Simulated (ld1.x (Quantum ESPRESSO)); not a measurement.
# A TM potential for Os, from input to tests, part 2 of 2

Task: generate the file, and judge it by its errors in other configurations, its logarithmic derivatives, its ghosts and its cutoff.

ld1.x (Quantum ESPRESSO) 7.5; PBEsol, scalar-relativistic. Earlier steps stand in the parts before.

### Step 3. Testing the new file in other configurations

Os.test.in

```
 &input
   title='Os', zed=76., rel=1, dft='PBESOL', iswitch=2,
   config='[Xe] 4f14 5d6 5f-2 6s2 6p0'
 /
 &test
   file_pseudo='Os.UPF', nconf=8,
   configts(1)='5s2 5p6 5d6 6s2 6p0',
   configts(2)='5s2 5p6 5d6 6s1 6p0',
   configts(3)='5s2 5p6 5d6 6s0 6p0',
   configts(4)='5s2 5p6 5d5 6s0 6p0',
   configts(5)='5s2 5p6 5d5 6s2 6p1',
   configts(6)='5s2 5p6 5d6.5 6s1.5 6p0',
   configts(7)='5s2 5p6 5d5 6s2 6p0',
   configts(8)='5s2 5p6 5d6 6s1.5 6p0'
 /
```

Run with:

```bash
$ ld1.x < Os.test.in > Os.test.out
```

Os.test.out, the pseudopotential blocks, each with the warnings that came before it:

```text
     Warning: n=1, l=0 expected 0 nodes, found 1
     Warning: n=3, l=1 expected 1 nodes, found 2
     ---------------------- Testing the pseudopotential ----------------------

     Os
     scalar relativistic calculation

     atomic number is 76.00   valence charge is 16.00
     dft =PBESOL   lsd =0 sic =0 latt =0  beta=0.20 tr2=1.0E-14
     mesh =1275 r(mesh) =  98.91557 xmin = -7.00 dx = 0.01250

     n l     nl             e AE (Ry)        e PS (Ry)    De AE-PS (Ry)
     1 0     5S   1( 2.00)       -6.73233       -6.73233       -0.00000
     2 1     5P   1( 6.00)       -3.73822       -3.73828        0.00006
     3 2     5D   1( 6.00)       -0.46198       -0.46198        0.00000
     2 0     6S   1( 2.00)       -0.45476       -0.42266       -0.03210  !
     3 1     6P   1( 0.00)       -0.09062       -0.09062        0.00000

     eps = 8.9E-15  iter = 41

     Etot =  -34497.821361 Ry,  -17248.910680 Ha, -469366.770844 eV
     Etotps =  -182.055677 Ry,     -91.027839 Ha,   -2476.993676 eV

     Ekin =      54.495464 Ry,      27.247732 Ha,     741.448556 eV
     Encl =    -366.616380 Ry,    -183.308190 Ha,   -4988.069965 eV
     Ehrt =     148.099972 Ry,      74.049986 Ha,    2015.002777 eV
     Ecxc =     -18.017148 Ry,      -9.008574 Ha,    -245.135786 eV
     Epseu=      -0.017585 Ry,      -0.008793 Ha,      -0.239257 eV

     ---------------------- End of pseudopotential test ----------------------

     Warning: convergence not achieved
     ---------------------- Testing the pseudopotential ----------------------

     Os
     scalar relativistic calculation

     atomic number is 76.00   valence charge is 16.00
     dft =PBESOL   lsd =0 sic =0 latt =0  beta=0.20 tr2=1.0E-14
     mesh =1275 r(mesh) =  98.91557 xmin = -7.00 dx = 0.01250

     n l     nl             e AE (Ry)        e PS (Ry)    De AE-PS (Ry)
     1 0     5S   1( 2.00)       -7.32502       -7.31218       -0.01285  !
     2 1     5P   1( 6.00)       -4.33293       -4.31885       -0.01408  !
     3 2     5D   1( 6.00)       -1.04243       -1.02971       -0.01271  !
     2 0     6S   1( 1.00)       -0.96931       -0.92279       -0.04652  !
     3 1     6P   1( 0.00)       -0.51879       -0.51879        0.00000

     eps = 7.2E-12  iter =201

     Etot =  -34497.114030 Ry,  -17248.557015 Ha, -469357.147125 eV
     Etotps =  -181.387372 Ry,     -90.693686 Ha,   -2467.900919 eV
     dEtot_ae =       0.707330 Ry
     dEtot_ps =       0.668305 Ry,   Delta E=       0.039025 Ry

     Ekin =      54.676304 Ry,      27.338152 Ha,     743.909017 eV
     Encl =    -357.454650 Ry,    -178.727325 Ha,   -4863.418275 eV
     Ehrt =     139.178909 Ry,      69.589455 Ha,    1893.625527 eV
     Ecxc =     -17.631884 Ry,      -8.815942 Ha,    -239.894007 eV
     Epseu=      -0.156051 Ry,      -0.078026 Ha,      -2.123182 eV

     ---------------------- End of pseudopotential test ----------------------

     ---------------------- Testing the pseudopotential ----------------------

     Os
     scalar relativistic calculation

     atomic number is 76.00   valence charge is 16.00
     dft =PBESOL   lsd =0 sic =0 latt =0  beta=0.20 tr2=1.0E-14
     mesh =1275 r(mesh) =  98.91557 xmin = -7.00 dx = 0.01250

     n l     nl             e AE (Ry)        e PS (Ry)    De AE-PS (Ry)
     1 0     5S   1( 2.00)       -7.99351       -7.96701       -0.02650  !
     2 1     5P   1( 6.00)       -5.00198       -4.97305       -0.02893  !
     3 2     5D   1( 6.00)       -1.68717       -1.66142       -0.02576  !
     2 0     6S   1( 0.00)       -1.52758       -1.46569       -0.06189  !
     3 1     6P   1( 0.00)       -1.00186       -1.00186        0.00000

     eps = 3.6E-15  iter =189

     Etot =  -34495.868979 Ry,  -17247.934490 Ha, -469340.207344 eV
     Etotps =  -180.195997 Ry,     -90.097998 Ha,   -2451.691431 eV
     dEtot_ae =       1.952381 Ry
     dEtot_ps =       1.859681 Ry,   Delta E=       0.092700 Ry

     Ekin =      54.731581 Ry,      27.365790 Ha,     744.661091 eV
     Encl =    -347.107810 Ry,    -173.553905 Ha,   -4722.642349 eV
     Ehrt =     129.750416 Ry,      64.875208 Ha,    1765.344337 eV
     Ecxc =     -17.223141 Ry,      -8.611571 Ha,    -234.332774 eV
     Epseu=      -0.347041 Ry,      -0.173521 Ha,      -4.721736 eV

     ---------------------- End of pseudopotential test ----------------------

     Warning: convergence not achieved
     ---------------------- Testing the pseudopotential ----------------------

     Os
     scalar relativistic calculation

     atomic number is 76.00   valence charge is 16.00
     dft =PBESOL   lsd =0 sic =0 latt =0  beta=0.20 tr2=1.0E-14
     mesh =1275 r(mesh) =  98.91557 xmin = -7.00 dx = 0.01250

     n l     nl             e AE (Ry)        e PS (Ry)    De AE-PS (Ry)
     1 0     5S   1( 2.00)       -8.98740       -8.94822       -0.03919  !
     2 1     5P   1( 6.00)       -5.97622       -5.93918       -0.03704  !
     3 2     5D   1( 5.00)       -2.57362       -2.54261       -0.03100  !
     2 0     6S   1( 0.00)       -2.23323       -2.15731       -0.07592  !
     3 1     6P   1( 0.00)       -1.61084       -1.61084        0.00000

     eps = 2.6E-12  iter =201

     Etot =  -34493.746456 Ry,  -17246.873228 Ha, -469311.328938 eV
     Etotps =  -178.101353 Ry,     -89.050676 Ha,   -2423.192348 eV
     dEtot_ae =       4.074905 Ry
     dEtot_ps =       3.954325 Ry,   Delta E=       0.120580 Ry

     Ekin =      52.646735 Ry,      26.323367 Ha,     716.295317 eV
     Encl =    -331.125325 Ry,    -165.562662 Ha,   -4505.189553 eV
     Ehrt =     116.868084 Ry,      58.434042 Ha,    1590.071291 eV
     Ecxc =     -16.325170 Ry,      -8.162585 Ha,    -222.115260 eV
     Epseu=      -0.165676 Ry,      -0.082838 Ha,      -2.254143 eV

     ---------------------- End of pseudopotential test ----------------------

     Warning: convergence not achieved
     Warning: n=2, l=0 expected 1 nodes, found 2
     Warning: n=2, l=1 expected 0 nodes, found 1
     Warning: n=3, l=2 expected 0 nodes, found 1
     ---------------------- Testing the pseudopotential ----------------------

     Os
     scalar relativistic calculation

     atomic number is 76.00   valence charge is 16.00
     dft =PBESOL   lsd =0 sic =0 latt =0  beta=0.20 tr2=1.0E-14
     mesh =1275 r(mesh) =  98.91557 xmin = -7.00 dx = 0.01250

     n l     nl             e AE (Ry)        e PS (Ry)    De AE-PS (Ry)
     1 0     5S   1( 2.00)       -7.05969       -8.36402        1.30433  !
     2 1     5P   1( 6.00)       -4.05172       -3.86470       -0.18702  !
     3 2     5D   1( 5.00)       -0.71084       -0.00000       -0.71084  !
     2 0     6S   1( 2.00)       -0.59797       -0.25220       -0.34577  !
     3 1     6P   1( 1.00)       -0.17662       -0.17662        0.00000

     eps = 1.3E-01  iter =201

     Etot =  -34497.369314 Ry,  -17248.684657 Ha, -469360.620441 eV
     Etotps =   -47.709571 Ry,     -23.854786 Ha,    -649.121782 eV
     dEtot_ae =       0.452046 Ry
     dEtot_ps =     134.346106 Ry,   Delta E=    -133.894060 Ry

     Ekin =      19.287826 Ry,       9.643913 Ha,     262.424244 eV
     Encl =     -72.021782 Ry,     -36.010891 Ha,    -979.906269 eV
     Ehrt =       7.919008 Ry,       3.959504 Ha,     107.743590 eV
     Ecxc =      -2.894623 Ry,      -1.447311 Ha,     -39.383347 eV

     ---------------------- End of pseudopotential test ----------------------

     Warning: convergence not achieved
     ---------------------- Testing the pseudopotential ----------------------

     Os
     scalar relativistic calculation

     atomic number is 76.00   valence charge is 16.00
     dft =PBESOL   lsd =0 sic =0 latt =0  beta=0.20 tr2=1.0E-14
     mesh =1275 r(mesh) =  98.91557 xmin = -7.00 dx = 0.01250

     n l     nl             e AE (Ry)        e PS (Ry)    De AE-PS (Ry)
     1 0     5S   1( 2.00)       -6.64252       -6.64012       -0.00240
     2 1     5P   1( 6.00)       -3.65427       -3.65004       -0.00424
     3 2     5D   1( 6.50)       -0.40277       -0.39857       -0.00420
     2 0     6S   1( 1.50)       -0.42757       -0.39469       -0.03288  !
     3 1     6P   1( 0.00)       -0.07941       -0.07941        0.00000

     eps = 4.2E-11  iter =201

     Etot =  -34497.816992 Ry,  -17248.908496 Ha, -469366.711412 eV
     Etotps =  -182.066349 Ry,     -91.033174 Ha,   -2477.138871 eV
     dEtot_ae =       0.004368 Ry
     dEtot_ps =      -0.010672 Ry,   Delta E=       0.015040 Ry

     Ekin =      55.168263 Ry,      27.584131 Ha,     750.602456 eV
     Encl =    -368.223404 Ry,    -184.111702 Ha,   -5009.934642 eV
     Ehrt =     149.302173 Ry,      74.651086 Ha,    2031.359542 eV
     Ecxc =     -18.158810 Ry,      -9.079405 Ha,    -247.063192 eV
     Epseu=      -0.154570 Ry,      -0.077285 Ha,      -2.103035 eV

     ---------------------- End of pseudopotential test ----------------------

     ---------------------- Testing the pseudopotential ----------------------

     Os
     scalar relativistic calculation

     atomic number is 76.00   valence charge is 16.00
     dft =PBESOL   lsd =0 sic =0 latt =0  beta=0.20 tr2=1.0E-14
     mesh =1275 r(mesh) =  98.91557 xmin = -7.00 dx = 0.01250

     n l     nl             e AE (Ry)        e PS (Ry)    De AE-PS (Ry)
     1 0     5S   1( 2.00)       -7.54559       -7.53656       -0.00903  !
     2 1     5P   1( 6.00)       -4.53842       -4.53296       -0.00546  !
     3 2     5D   1( 5.00)       -1.19364       -1.18976       -0.00388
     2 0     6S   1( 2.00)       -1.04623       -1.00138       -0.04485  !
     3 1     6P   1( 0.00)       -0.56570       -0.56570        0.00000

     eps = 8.8E-15  iter =112

     Etot =  -34497.004233 Ry,  -17248.502116 Ha, -469355.653255 eV
     Etotps =  -181.240511 Ry,     -90.620255 Ha,   -2465.902769 eV
     dEtot_ae =       0.817128 Ry
     dEtot_ps =       0.815167 Ry,   Delta E=       0.001961 Ry

     Ekin =      53.010322 Ry,      26.505161 Ha,     721.242174 eV
     Encl =    -353.517541 Ry,    -176.758771 Ha,   -4809.851178 eV
     Ehrt =     136.339653 Ry,      68.169826 Ha,    1854.995473 eV
     Ecxc =     -17.273819 Ry,      -8.636910 Ha,    -235.022283 eV
     Epseu=       0.200875 Ry,       0.100438 Ha,       2.733044 eV

     ---------------------- End of pseudopotential test ----------------------

     Warning: convergence not achieved
     ---------------------- Testing the pseudopotential ----------------------

     Os
     scalar relativistic calculation

     atomic number is 76.00   valence charge is 16.00
     dft =PBESOL   lsd =0 sic =0 latt =0  beta=0.20 tr2=1.0E-14
     mesh =1275 r(mesh) =  98.91557 xmin = -7.00 dx = 0.01250

     n l     nl             e AE (Ry)        e PS (Ry)    De AE-PS (Ry)
     1 0     5S   1( 2.00)       -7.01808       -7.01169       -0.00638  !
     2 1     5P   1( 6.00)       -4.02511       -4.01814       -0.00697  !
     3 2     5D   1( 6.00)       -0.74297       -0.73659       -0.00638  !
     2 0     6S   1( 1.50)       -0.70537       -0.66610       -0.03927  !
     3 1     6P   1( 0.00)       -0.29555       -0.29555        0.00000

     eps = 3.4E-11  iter =201

     Etot =  -34497.532054 Ry,  -17248.766027 Ha, -469362.834633 eV
     Etotps =  -181.784108 Ry,     -90.892054 Ha,   -2473.298791 eV
     dEtot_ae =       0.289306 Ry
     dEtot_ps =       0.271569 Ry,   Delta E=       0.017737 Ry

     Ekin =      54.600358 Ry,      27.300179 Ha,     742.875719 eV
     Encl =    -362.202107 Ry,    -181.101053 Ha,   -4928.010712 eV
     Ehrt =     143.728131 Ry,      71.864065 Ha,    1955.520842 eV
     Ecxc =     -17.829867 Ry,      -8.914934 Ha,    -242.587700 eV
     Epseu=      -0.080624 Ry,      -0.040312 Ha,      -1.096940 eV

     ---------------------- End of pseudopotential test ----------------------
```

1 test gave no usable energy difference (5s2 5p6 5d5 6s2 6p1).

Excitation and ionisation energies from 5s2 5p6 5d6 6s2 6p0, with the error of the potential. A star marks tests that logged a warning.

```csv
valence configuration,charge,ΔE all-electron (eV),error AE − PS (meV)
5s2 5p6 5d6 6s1 6p0 *,+1,9.624,+531
5s2 5p6 5d6 6s0 6p0,+2,26.563,+1261
5s2 5p6 5d5 6s0 6p0 *,+3,55.442,+1641
5s2 5p6 5d6.5 6s1.5 6p0 *,0,0.059,+205
5s2 5p6 5d5 6s2 6p0,+1,11.118,+27
5s2 5p6 5d6 6s1.5 6p0 *,+0.5,3.936,+241
```

### Step 4. Logarithmic derivatives

Taken from the files of the generation run. The phase is arctan(r·u′/u) with u = r·R, unwrapped, with energies in Ry. A pole is an energy at which the radial function vanishes at the test radius. The pseudo phase is shifted by a multiple of π to meet the all-electron one at the reference energy. Levels narrower than the energy grid can be missing from the poles. The last column is the largest difference on the grid between −1 and +1 Ry.

| channel | radius (bohr) | reference (Ry) | poles AE | poles PS | window around the reference with phases within 0.05 rad (Ry) | largest difference near zero (rad) |
| --- | --- | --- | --- | --- | --- | --- |
| s | 2.49 | -6.73 | -6.71, 2.41 | -6.71, 2.61 | below -1.1 | 0.197 |
| p | 2.49 | -3.74 | -3.65, 4.31 | -3.65, -2.67 | below -2.9 | 3.087 |
| d | 2.49 | -0.46 | 0.14 | 0.15 | below 2.9 | 0.002 |
| f | 2.49 | -0.05 | -3.82, 4.09 | 4.03 | above -3.8 | 0.001 |

Phases (rad) along the scan:

```csv
E (Ry),p AE,p PS,f AE,f PS
-9.00,1.429,1.429,1.444,-1.698
-8.52,1.425,1.425,1.440,-1.701
-8.04,1.419,1.419,1.437,-1.704
-7.56,1.414,1.414,1.433,-1.708
-7.08,1.407,1.407,1.429,-1.712
-6.60,1.399,1.399,1.425,-1.716
-6.12,1.390,1.390,1.420,-1.721
-5.64,1.379,1.378,1.415,-1.726
-5.16,1.363,1.363,1.409,-1.732
-4.68,1.338,1.337,1.402,-1.739
-4.20,1.273,1.270,1.393,-1.746
-3.72,-1.420,-1.421,-1.748,-1.755
-3.24,-1.736,-1.747,-1.764,-1.765
-2.76,-1.785,-2.078,-1.776,-1.776
-2.28,-1.821,-4.922,-1.790,-1.790
-1.80,-1.860,-4.969,-1.807,-1.807
-1.32,-1.911,-5.014,-1.829,-1.829
-0.84,-1.986,-5.072,-1.857,-1.857
-0.36,-2.109,-5.158,-1.896,-1.896
0.12,-2.352,-5.302,-1.954,-1.954
0.60,-2.906,-5.587,-2.049,-2.049
1.08,-3.738,-6.196,-2.235,-2.237
1.56,-4.212,-6.949,-2.699,-2.709
2.04,-4.422,-7.356,-3.665,-3.688
2.52,-4.534,-7.549,-4.267,-4.281
3.00,-4.604,-7.655,-4.501,-4.511
3.48,-4.652,-7.722,-4.620,-4.628
3.96,-4.690,-7.769,-4.695,-4.703
4.44,-4.721,-7.805,-4.754,-4.761
4.92,-4.748,-7.833,-4.807,-4.816
```

### Step 5. Plane-wave convergence, by spherical Bessel functions

A separate test, outside the generator: the pseudo-atom's Hamiltonian at the reference potential is diagonalised in spherical Bessel functions j_l(qr) that vanish at 20 bohr, with q² up to the cutoff.

All-electron valence levels (Ry): 5s -6.7323, 6s -0.4548, 5p -3.7382, 6p -0.0906, 5d -0.4620. The lowest levels of each channel (Ry) by cutoff; the last column sums, over occupied levels, occupation times the distance from the level at 400 Ry. A positive value at high cutoff is not a bound level.

| cutoff (Ry) | s #1 | s #2 | p #1 | p #2 | p #3 | f #1 | d #1 | Σ f·Δε (mRy) |
| --- | --- | --- | --- | --- | --- | --- | --- | --- |
| 8 | -6.5978 | -0.3948 | -2.7869 | -0.0404 | 0.0644 | 0.1133 | -0.0530 | 8486.5 |
| 18 | -6.6868 | -0.4131 | -3.6776 | -0.0985 | 0.0507 | 0.1133 | -0.3962 | 868.4 |
| 30 | -6.7260 | -0.4207 | -3.7256 | -0.1329 | 0.0456 | 0.1133 | -0.4592 | 108.5 |
| 50 | -6.7310 | -0.4221 | -3.7290 | -1.2630 | -0.0381 | 0.1133 | -0.4619 | 59.8 |
| 70 | -6.7322 | -0.4226 | -3.7336 | -2.1933 | -0.0595 | 0.1133 | -0.4620 | 27.9 |
| 110 | -6.7323 | -0.4227 | -3.7363 | -2.5379 | -0.0638 | 0.1133 | -0.4620 | 11.8 |
| 120 | -6.7323 | -0.4227 | -3.7372 | -2.6189 | -0.0647 | 0.1133 | -0.4620 | 6.4 |
| 160 | -6.7323 | -0.4227 | -3.7379 | -2.6738 | -0.0653 | 0.1133 | -0.4620 | 2.4 |
| 200 | -6.7323 | -0.4227 | -3.7381 | -2.6925 | -0.0655 | 0.1133 | -0.4620 | 0.9 |
| 260 | -6.7323 | -0.4227 | -3.7382 | -2.7011 | -0.0655 | 0.1133 | -0.4620 | 0.2 |
| 400 | -6.7323 | -0.4227 | -3.7383 | -2.7035 | -0.0656 | 0.1133 | -0.4620 | 0.0 |

The sum stays within 10 mRy from 120 Ry and within 1 mRy from 200 Ry. The sum leaves out empty levels, which can need more. Ghost test: ghost state, bound below the all-electron valence or empty levels of the same l: p at -36.8 eV.

### Step 6. What came out

What follows sums up all 2 parts.

| quantity | value |
| --- | --- |
| cutoffs for 10 and 1 mRy, occupied levels | 120 Ry and 200 Ry |
| bound ghosts | p at -36.78 eV |
| largest miss of a reference level | 437 meV (6s) |
| largest test error (AE − PS) | +1641 meV, for 5s2 5p6 5d5 6s0 6p0 (one of 6 tests with a warning) (1 test unsolved) |
| largest phase difference near zero energy, channels read | 3.087 rad |

It has a bound ghost (p), a state that the atom doesn't have, and that rules the file out. Already in the reference configuration the 6s level is off by 437 meV; it has no partial wave or projector of its own. The worst unpolarised test, 5s2 5p6 5d5 6s0 6p0, is off by 1641 meV on 55.4 eV; by total energies transferability rates as poor. That test lies far up in energy; among those under 40 eV, nearer to bonding, the largest error is 1261 meV. Of the tests 1 gave no usable energy difference, which is a warning in itself. It counts as hard, with 120 Ry needed at the looser tolerance. The slowest occupied level is 5p: taken alone it needs 140 Ry to come within 1 mRy, against 55 Ry for 5s. Of the channels read, p scatters worst near zero energy, by up to 3.09 rad. A step near π is an extra or missing state, not a misfit of shape. These are tests on the free atom; a crystal test is still owed.

Timing: the calculation behind this needed 13 s (wall time) on one thread (processor not recorded).
